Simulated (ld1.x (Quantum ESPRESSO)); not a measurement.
# A PAW potential for Yb, from input to tests

Do these settings give a usable potential? It is generated, then checked for transferability, scattering, ghosts and hardness.

Program: ld1.x (Quantum ESPRESSO) 7.5. Reference atom: PBE, scalar-relativistic, spherical and spin-unpolarised. All values are calculated.

### 1 Starting point

Typed settings, in words:

```json
{"element": "ytterbium (Yb, Z = 70)", "type": "PAW", "frozen core": "[Kr] 4d10", "valence charge": "24", "reference configuration": "4f14 5s2 5p6 5d0 6s2 6p0", "partial waves": "5s (bound): rcut 1.75, rcutus 2.25 bohr; 6s (bound): rcut 1.75, rcutus 2.25 bohr; 5p (bound): rcut 1.95, rcutus 2.45 bohr; 6p (bound, empty): rcut 1.95, rcutus 2.45 bohr; 5d (bound, empty): rcut 1.80, rcutus 2.45 bohr; 5d channel at 0.35 Ry: rcut 1.80, rcutus 2.45 bohr; 4f (bound): rcut 0.80, rcutus 0.95 bohr; 4f channel at 2.45 Ry: rcut 0.80, rcutus 0.95 bohr", "local potential": "all-electron potential smoothed inside 2.30 bohr (lloc = -1)", "core correction": "a·sin(br)/r model core inside 1.00 bohr", "augmentation charge": "PSQ, inside the norm-conserving radii"}
```

The nodes and maxima of the atom's own shells, from an earlier all-electron run, set the scale for the radii.

All-electron outer shells of the reference configuration (PBE, scalar-relativistic, ld1.x):

| shell | level (eV) | outermost node (bohr) | outermost maximum (bohr) |
| --- | --- | --- | --- |
| 4p | -338.25 | 0.26 | 0.48 |
| 4d | -177.93 | 0.24 | 0.49 |
| 5s | -54.92 | 0.58 | 1.07 |
| 5p | -27.42 | 0.62 | 1.24 |
| 6s | -3.92 | 1.47 | 3.28 |
| 4f | -3.01 | – | 0.49 |
| 6p | -1.11 | 1.81 | 4.66 |
| 5d | -0.67 | 0.70 | 2.12 |

### 2 The generation run

Yb.in reads:

```
 &input
   title='Yb', zed=70., rel=1, dft='PBE', iswitch=3,
   config='[Xe] 4f14 5d0 6s2 6p0',
   nld=4, rlderiv=2.65, eminld=-6.0, emaxld=5.0, deld=0.02
 /
 &inputp
   pseudotype=3, lpaw=.true., tm=.true., lloc=-1, rcloc=2.30,
   nlcc=.true., rcore=1.00,
   which_augfun='PSQ', rmatch_augfun_nc=.true.,
   file_pseudopw='Yb.UPF', file_wfcaegen='ae.wfc', file_wfcncgen='nc.wfc', file_beta='beta', file_chi='chi', file_wfcusgen='us.wfc'
 /
8
5S  1  0   2.00   0.00  1.75  2.25  0.0
6S  2  0   2.00   0.00  1.75  2.25  0.0
5P  2  1   6.00   0.00  1.95  2.45  0.0
6P  3  1   0.00   0.00  1.95  2.45  0.0
5D  3  2   0.00   0.00  1.80  2.45  0.0
5D  3  2   0.00   0.35  1.80  2.45  0.0
4F  4  3  14.00   0.00  0.80  0.95  0.0
4F  4  3   0.00   2.45  0.80  0.95  0.0
 &test
   configts(1)='4f14 5s2 5p6 5d0 6s2 6p0'
 /
```

Command:

```console
$ ld1.x < Yb.in > Yb.out
```

What the program wrote to Yb.out (without the banner and most projector matrices):

```text
     Program LD1 v.7.5
     --------------------------- All-electron run ----------------------------

     Yb
     scalar relativistic calculation

     atomic number is 70.00
     dft =PBE   lsd =0 sic =0 latt =0  beta=0.20 tr2=1.0E-14
     Exchange-correlation= PBE
                           (   1   4   3   4   0   0   0)
     mesh =1269 r(mesh) =  99.63413 a.u. xmin = -7.00 dx = 0.01250
     1 Ry =  13.60569312 eV, c = 137.03599908

     n l     nl                  e(Ry)          e(Ha)          e(eV)
     1 0     1S 1( 2.00)     -4501.4844     -2250.7422    -61245.8154
     2 0     2S 1( 2.00)      -762.6556      -381.3278    -10376.4579
     2 1     2P 1( 6.00)      -672.0889      -336.0445     -9144.2359
     3 0     3S 1( 2.00)      -171.9014       -85.9507     -2338.8370
     3 1     3P 1( 6.00)      -144.6057       -72.3028     -1967.4603
     4 0     4S 1( 2.00)       -33.8182       -16.9091      -460.1197
     4 1     4P 1( 6.00)       -24.8609       -12.4305      -338.2503
     3 2     3D 1(10.00)      -111.3992       -55.6996     -1515.6638
     5 0     5S 1( 2.00)        -4.0368        -2.0184       -54.9231
     5 1     5P 1( 6.00)        -2.0154        -1.0077       -27.4211
     4 2     4D 1(10.00)       -13.0777        -6.5388      -177.9311
     4 3     4F 1(14.00)        -0.2214        -0.1107        -3.0118
     5 2     5D 1( 0.00)        -0.0489        -0.0245        -0.6658
     6 0     6S 1( 2.00)        -0.2880        -0.1440        -3.9184
     6 1     6P 1( 0.00)        -0.0813        -0.0406        -1.1057

     final scf error:  2.3E-15 reached in  38 iterations

     Etot =  -28119.618122 Ry,  -14059.809061 Ha, -382586.894903 eV

     Ekin =   30648.268580 Ry,   15324.134290 Ha,  416990.937056 eV
     Encl =  -69224.606105 Ry,  -34612.303052 Ha, -941848.747218 eV
     Eh   =   11042.278697 Ry,    5521.139348 Ha,  150237.855324 eV
     Exc  =    -585.559294 Ry,    -292.779647 Ha,   -7966.940066 eV

     normalization and overlap integrals

     s(1S/1S) =  1.000000  <r> =   0.0197  <r2> =    0.0005  r(max) =   0.0123
     s(2S/2S) =  1.000000  <r> =   0.0833  <r2> =    0.0082  r(max) =   0.0708
     s(2P/2P) =  1.000000  <r> =   0.0741  <r2> =    0.0067  r(max) =   0.0572
     s(3S/3S) =  1.000000  <r> =   0.2167  <r2> =    0.0537  r(max) =   0.1997
     s(3P/3P) =  1.000000  <r> =   0.2162  <r2> =    0.0542  r(max) =   0.1972
     s(4S/4S) =  1.000000  <r> =   0.4879  <r2> =    0.2688  r(max) =   0.4557
     s(4P/4P) =  1.000000  <r> =   0.5182  <r2> =    0.3057  r(max) =   0.4790
     s(3D/3D) =  1.000000  <r> =   0.1961  <r2> =    0.0451  r(max) =   0.1595
     s(5S/5S) =  1.000000  <r> =   1.2082  <r2> =    1.6466  r(max) =   1.0661
     s(5P/5P) =  1.000000  <r> =   1.4508  <r2> =    2.4071  r(max) =   1.2386
     s(4D/4D) =  1.000000  <r> =   0.5600  <r2> =    0.3644  r(max) =   0.4912
     s(4F/4F) =  1.000001  <r> =   0.7913  <r2> =    0.8865  r(max) =   0.4851
     s(5D/5D) =  1.000000  <r> =   3.9147  <r2> =   20.6167  r(max) =   2.1202
     s(6S/6S) =  1.000000  <r> =   3.9257  <r2> =   17.6385  r(max) =   3.2838
     s(6P/6P) =  1.000000  <r> =   5.8547  <r2> =   39.8916  r(max) =   4.6600

     ------------------------ End of All-electron run ------------------------

     --------------------- Generating PAW atomic setup --------------------

      Generating local potential from pseudized AE potential:
      Matching radius rcloc =   2.3000

      Local pseudo, rcloc= 2.285 Estimated cut-off energy=     4.78 Ry

      Computing core charge for nlcc:

       r > 1.00 : true rho core
       r < 1.00 : rho core = a sin(br)/r    a=   8.99  b=   2.78

      Integrated core pseudo-charge :   3.90
      Wfc-us  5S rcutus= 2.229  Estimated cut-off energy=    11.43 Ry
      Wfc-us  6S rcutus= 2.229  Estimated cut-off energy=    23.31 Ry
      Wfc-us  5P rcutus= 2.463  Estimated cut-off energy=    14.16 Ry
      Wfc-us  6P rcutus= 2.463  Estimated cut-off energy=    26.44 Ry
      Wfc-us  5D rcutus= 2.463  Estimated cut-off energy=    18.39 Ry
      Wfc-us  5D rcutus= 2.463  Estimated cut-off energy=    19.57 Ry
      Wfc-us  4F rcutus= 0.953  Estimated cut-off energy=   173.44 Ry
      Wfc-us  4F rcutus= 0.953  Estimated cut-off energy=   208.82 Ry

     Required augmentation: PSQ   radius:    2.450000

     Q pseudized with Bessel functions
     Expected ecutrho=     903.2991 due to l1=  3   l2=  3

     Estimated PAW energy =-1011.418053 Ryd

     The PAW screened D coefficients
     0.18397     1.48134     0.00000     0.00000     0.00000     0.00000
     0.00000     0.00000
     1.48134     0.71962     0.00000     0.00000     0.00000     0.00000
     0.00000     0.00000
     0.00000     0.00000    -1.05907     0.11994     0.00000     0.00000
     0.00000     0.00000
     0.00000     0.00000     0.11994    -0.06977     0.00000     0.00000
     0.00000     0.00000
     0.00000     0.00000     0.00000     0.00000    -0.08177    -0.07670
     0.00000     0.00000
     0.00000     0.00000     0.00000     0.00000    -0.07670    -0.06972
     0.00000     0.00000
     0.00000     0.00000     0.00000     0.00000     0.00000     0.00000
   -11.48213    -5.72445
     0.00000     0.00000     0.00000     0.00000     0.00000     0.00000
    -5.72445    -3.34329

     The PAW descreened D coefficients (US)
    -0.29283    -0.31982     0.00000     0.00000     0.00000     0.00000
     0.00000     0.00000
    -0.31982    -1.08816     0.00000     0.00000     0.00000     0.00000
     0.00000     0.00000
     0.00000     0.00000     0.52356    -0.23935     0.00000     0.00000
     0.00000     0.00000
     0.00000     0.00000    -0.23935   -25.68515     0.00000     0.00000
     0.00000     0.00000
     0.00000     0.00000     0.00000     0.00000    -0.30502    -0.23223
     0.00000     0.00000
     0.00000     0.00000     0.00000     0.00000    -0.23223    -0.19162
     0.00000     0.00000
     0.00000     0.00000     0.00000     0.00000     0.00000     0.00000
    -7.70725    -3.10639
     0.00000     0.00000     0.00000     0.00000     0.00000     0.00000
    -3.10639    -1.57586

     ------------------- End of pseudopotential generation -------------------

     [... the all-electron block is printed once more ...]


     Computing logarithmic derivative in   2.63867
     Computing logarithmic derivative in   2.63867
     Computing the partial wave expansion
     R is outside the sphere for l=    0 j= 0.00
     R is outside the sphere for l=    0 j= 0.00
     R is outside the sphere for l=    1 j= 0.00
     R is outside the sphere for l=    1 j= 0.00
     R is outside the sphere for l=    2 j= 0.00
     R is outside the sphere for l=    2 j= 0.00
     R is outside the sphere for l=    3 j= 0.00
     R is outside the sphere for l=    3 j= 0.00

     ---------------------- Testing the pseudopotential ----------------------

     Yb
     scalar relativistic calculation

     atomic number is 70.00   valence charge is 24.00
     dft = SLA  PW   PBX  PBC   lsd =0 sic =0 latt =0  beta=0.20 tr2=1.0E-14
     mesh =1269 r(mesh) =  99.63413 xmin = -7.00 dx = 0.01250

     n l     nl             e AE (Ry)        e PS (Ry)    De AE-PS (Ry)
     4 3     4F   1(14.00)       -0.22136       -0.22173        0.00037
     1 0     5S   1( 2.00)       -4.03678       -4.03708        0.00030
     2 1     5P   1( 6.00)       -2.01541       -2.01569        0.00027
     3 2     5D   1( 0.00)       -0.04894       -0.04907        0.00013
     2 0     6S   1( 2.00)       -0.28800       -0.28810        0.00010
     3 1     6P   1( 0.00)       -0.08127       -0.08134        0.00007

     eps = 7.5E-15  iter = 11

     Etot =  -28119.618122 Ry,  -14059.809061 Ha, -382586.894903 eV
     Etotps = -1011.418099 Ry,    -505.709050 Ha,  -13761.044275 eV

     Ekin =     892.300222 Ry,     446.150111 Ha,   12140.362991 eV
     Encl =   -1797.785137 Ry,    -898.892568 Ha,  -24460.112869 eV
     Ehrt =     479.625545 Ry,     239.812773 Ha,    6525.637983 eV
     Ecxc =    -585.558729 Ry,    -292.779365 Ha,   -7966.932379 eV
     (Ecc =      -6.129350 Ry,      -3.064675 Ha,     -83.394054 eV)

     ---------------------- End of pseudopotential test ----------------------
```

Wall time 1.9 s (1 thread of Neoverse-V2, shared host). (Generation and the later configuration tests together.)

Partial waves on a coarse radial grid (AE all-electron, PS pseudo):

| r (bohr) | 4f AE | 4f PS | 6s AE | 6s PS |
| --- | --- | --- | --- | --- |
| 0.123 | 0.1992 | 0.0059 | 0.0684 | 0.1917 |
| 0.245 | 0.7264 | 0.0786 | -0.0029 | 0.3651 |
| 0.368 | 1.0666 | 0.2977 | -0.1475 | 0.5079 |
| 0.490 | 1.1490 | 0.6163 | -0.0867 | 0.6068 |
| 0.613 | 1.0888 | 0.8731 | 0.0560 | 0.6573 |
| 0.735 | 0.9763 | 0.9389 | 0.1747 | 0.6577 |
| 0.858 | 0.8534 | 0.8536 | 0.2375 | 0.6122 |
| 0.980 | 0.7396 | 0.7396 | 0.2454 | 0.5300 |
| 1.103 | 0.6384 | 0.6384 | 0.2121 | 0.4209 |
| 1.225 | 0.5518 | 0.5518 | 0.1524 | 0.2983 |
| 1.348 | 0.4774 | 0.4774 | 0.0773 | 0.1716 |
| 1.470 | 0.4147 | 0.4147 | -0.0032 | 0.0518 |
| 1.593 | 0.3611 | 0.3611 | -0.0844 | -0.0570 |
| 1.715 | 0.3159 | 0.3159 | -0.1610 | -0.1503 |
| 1.838 | 0.2771 | 0.2771 | -0.2320 | -0.2294 |
| 1.960 | 0.2442 | 0.2442 | -0.2951 | -0.2951 |
| 2.083 | 0.2158 | 0.2158 | -0.3509 | -0.3511 |
| 2.205 | 0.1916 | 0.1916 | -0.3986 | -0.3986 |
| 2.328 | 0.1706 | 0.1706 | -0.4392 | -0.4392 |
| 2.450 | 0.1525 | 0.1525 | -0.4726 | -0.4726 |
| 2.573 | 0.1367 | 0.1367 | -0.4999 | -0.4999 |
| 2.695 | 0.1230 | 0.1230 | -0.5212 | -0.5212 |
| 2.818 | 0.1110 | 0.1110 | -0.5376 | -0.5376 |
| 2.940 | 0.1005 | 0.1005 | -0.5494 | -0.5494 |
| 3.063 | 0.0912 | 0.0912 | -0.5571 | -0.5571 |
| 3.185 | 0.0830 | 0.0830 | -0.5612 | -0.5612 |

### 3 Transferability test

Yb.test.in reads:

```
 &input
   title='Yb', zed=70., rel=1, dft='PBE', iswitch=2,
   config='[Xe] 4f14 5d0 6s2 6p0'
 /
 &test
   file_pseudo='Yb.UPF', nconf=8,
   configts(1)='4f14 5s2 5p6 5d0 6s2 6p0',
   configts(2)='4f14 5s2 5p6 5d0 6s1 6p0',
   configts(3)='4f14 5s2 5p6 5d0 6s0 6p0',
   configts(4)='4f13 5s2 5p6 5d0 6s0 6p0',
   configts(5)='4f14 5s2 5p6 5d0 6s1.5 6p0',
   configts(6)='4f14 5s2 5p6 5d0 6s0 6p1',
   configts(7)='4f14 5s2 5p5 5d0 6s2 6p0',
   configts(8)='4f13 5s2 5p6 5d1 6s2 6p0'
 /
```

Command:

```console
$ ld1.x < Yb.test.in > Yb.test.out
```

Yb.test.out, the pseudopotential blocks:

```text
     ---------------------- Testing the pseudopotential ----------------------

     Yb
     scalar relativistic calculation

     atomic number is 70.00   valence charge is 24.00
     dft =SLA  PW   PBX  PBC   lsd =0 sic =0 latt =0  beta=0.20 tr2=1.0E-14
     mesh =1269 r(mesh) =  99.63413 xmin = -7.00 dx = 0.01250

     n l     nl             e AE (Ry)        e PS (Ry)    De AE-PS (Ry)
     4 3     4F   1(14.00)       -0.22136       -0.22173        0.00037
     1 0     5S   1( 2.00)       -4.03678       -4.03708        0.00030
     2 1     5P   1( 6.00)       -2.01541       -2.01569        0.00027
     3 2     5D   1( 0.00)       -0.04894       -0.04907        0.00013
     2 0     6S   1( 2.00)       -0.28800       -0.28810        0.00010
     3 1     6P   1( 0.00)       -0.08127       -0.08134        0.00007

     eps = 5.8E-15  iter = 12

     Etot =  -28119.618122 Ry,  -14059.809061 Ha, -382586.894904 eV
     Etotps = -1011.418098 Ry,    -505.709049 Ha,  -13761.044254 eV

     Ekin =     892.300224 Ry,     446.150112 Ha,   12140.363019 eV
     Encl =   -1797.785137 Ry,    -898.892568 Ha,  -24460.112872 eV
     Ehrt =     479.625545 Ry,     239.812772 Ha,    6525.637978 eV
     Ecxc =    -585.558729 Ry,    -292.779365 Ha,   -7966.932379 eV
     (Ecc =      -6.129350 Ry,      -3.064675 Ha,     -83.394054 eV)

     ---------------------- End of pseudopotential test ----------------------

     ---------------------- Testing the pseudopotential ----------------------

     Yb
     [...]
     n l     nl             e AE (Ry)        e PS (Ry)    De AE-PS (Ry)
     4 3     4F   1(14.00)       -0.71593       -0.71560       -0.00033
     1 0     5S   1( 2.00)       -4.53711       -4.53718        0.00007
     2 1     5P   1( 6.00)       -2.51482       -2.51485        0.00004
     3 2     5D   1( 0.00)       -0.47471       -0.47471        0.00000
     2 0     6S   1( 1.00)       -0.68165       -0.68169        0.00004
     3 1     6P   1( 0.00)       -0.40642       -0.40470       -0.00172

     eps = 4.6E-16  iter = 10

     Etot =  -28119.138079 Ry,  -14059.569039 Ha, -382580.363581 eV
     Etotps = -1010.937762 Ry,    -505.468881 Ha,  -13754.508960 eV
     dEtot_ae =       0.480043 Ry
     dEtot_ps =       0.480335 Ry,   Delta E=      -0.000292 Ry

     [...]
     ---------------------- End of pseudopotential test ----------------------

     ---------------------- Testing the pseudopotential ----------------------

     Yb
     [...]
     n l     nl             e AE (Ry)        e PS (Ry)    De AE-PS (Ry)
     4 3     4F   1(14.00)       -1.29606       -1.29495       -0.00112
     1 0     5S   1( 2.00)       -5.12455       -5.12470        0.00014
     2 1     5P   1( 6.00)       -3.09810       -3.09815        0.00005
     3 2     5D   1( 0.00)       -0.98342       -0.98334       -0.00008
     2 0     6S   1( 0.00)       -1.12126       -1.12132        0.00006
     3 1     6P   1( 0.00)       -0.76823       -0.76099       -0.00724  !

     eps = 7.4E-15  iter = 18

     Etot =  -28118.238053 Ry,  -14059.119027 Ha, -382568.118113 eV
     Etotps = -1010.037311 Ry,    -505.018656 Ha,  -13742.257700 eV
     dEtot_ae =       1.380069 Ry
     dEtot_ps =       1.380786 Ry,   Delta E=      -0.000718 Ry

     [...]
     ---------------------- End of pseudopotential test ----------------------
```

5 tests gave no usable energy difference (4f13 5s2 5p6 5d0 6s0 6p0; 4f14 5s2 5p6 5d0 6s1.5 6p0; 4f14 5s2 5p6 5d0 6s0 6p1; 4f14 5s2 5p5 5d0 6s2 6p0; others); the test run stopped with "negative rho".

Energies count from the reference configuration 4f14 5s2 5p6 5d0 6s2 6p0; the error is all-electron less pseudo.

```tsv
valence configuration	charge	ΔE all-electron (eV)	error AE − PS (meV)
4f14 5s2 5p6 5d0 6s1 6p0	+1	6.531	-4.0
4f14 5s2 5p6 5d0 6s0 6p0	+2	18.777	-9.8
```

### 4 Does it scatter like the atom?

Taken from the files of the generation run. The phase is arctan(r·u′/u) with u = r·R, unwrapped, with energies in Ry. A pole is an energy at which the radial function vanishes at the test radius. The pseudo phase is shifted by a multiple of π to meet the all-electron one at the reference energy. Levels narrower than the energy grid can be missing from the poles. Left out: s, p, where the overlap operator is not positive , so their phases aren't trusted. The last column is the largest difference on the grid between −1 and +1 Ry.

| channel | radius (bohr) | reference (Ry) | poles AE | poles PS | window around the reference with phases within 0.05 rad (Ry) | largest difference near zero (rad) |
| --- | --- | --- | --- | --- | --- | --- |
| d | 2.64 | -0.05 | 1.09 | 1.09 | below 3.3 | 0.001 |
| f | 2.64 | -0.22 | -0.18, 4.46 | -0.18, 4.47 | the whole range | 0.004 |

Phases (rad) along the scan:

| E (Ry) | f AE | f PS | d AE | d PS |
| --- | --- | --- | --- | --- |
| -6.00 | 1.427 | 1.427 | 1.414 | 1.415 |
| -5.48 | 1.421 | 1.421 | 1.407 | 1.407 |
| -4.96 | 1.415 | 1.415 | 1.398 | 1.399 |
| -4.44 | 1.407 | 1.407 | 1.388 | 1.388 |
| -3.92 | 1.399 | 1.399 | 1.375 | 1.376 |
| -3.40 | 1.389 | 1.389 | 1.360 | 1.360 |
| -2.88 | 1.377 | 1.377 | 1.340 | 1.340 |
| -2.36 | 1.363 | 1.363 | 1.312 | 1.312 |
| -1.84 | 1.344 | 1.344 | 1.272 | 1.272 |
| -1.32 | 1.318 | 1.318 | 1.203 | 1.203 |
| -0.80 | 1.276 | 1.276 | 1.055 | 1.054 |
| -0.28 | 0.837 | 0.834 | 0.506 | 0.506 |
| 0.24 | -1.890 | -1.890 | -1.034 | -1.035 |
| 0.76 | -2.004 | -2.004 | -1.468 | -1.468 |
| 1.28 | -2.206 | -2.205 | -1.614 | -1.613 |
| 1.80 | -2.748 | -2.748 | -1.706 | -1.705 |
| 2.32 | -3.818 | -3.819 | -1.798 | -1.794 |
| 2.84 | -4.341 | -4.341 | -1.929 | -1.913 |
| 3.36 | -4.537 | -4.537 | -2.201 | -2.139 |
| 3.88 | -4.638 | -4.638 | -3.016 | -2.736 |
| 4.40 | -4.706 | -4.704 | -4.022 | -3.773 |
| 4.92 | -4.760 | -4.757 | -4.367 | -4.251 |

### 5 Plane-wave convergence, by spherical Bessel functions

This step uses the generator's waves and projectors in a separate script. Basis: spherical Bessel functions vanishing at 20 bohr, q² up to the cutoff; potential fixed at the reference.

No cutoffs are read. The overlap operator is not positive in s, p (lowest eigenvalue -0.094), so the test is not defined there. The ghost test is not conclusive.

### 6 Results

| quantity | value |
| --- | --- |
| cutoffs | not determined |
| bound ghosts | not determined |
| largest test error (AE − PS) | -9.8 meV, for 4f14 5s2 5p6 5d0 6s0 6p0 (5 tests unsolved) |
| largest phase difference near zero energy, channels read | 0.004 rad |
| lowest eigenvalue of the overlap (Bessel basis) | -0.094 (p) |
| density cutoff estimated by the generator | 903 Ry |

What this shows: The overlap operator is not positive definite in s, p, so a plane-wave run would break down once the basis is large enough. The worst unpolarised test, 4f14 5s2 5p6 5d0 6s0 6p0, is off by 9.8 meV on 18.8 eV; by total energies transferability rates as good where solved. The test run broke off, so later configurations gave nothing; the verdict rests on few tests. No cutoffs are read. Ghosts could not be judged. Near zero energy the phases of the channels with partial waves that could be evaluated agree within 0.004 rad. All of this concerns the isolated atom, not yet a solid.
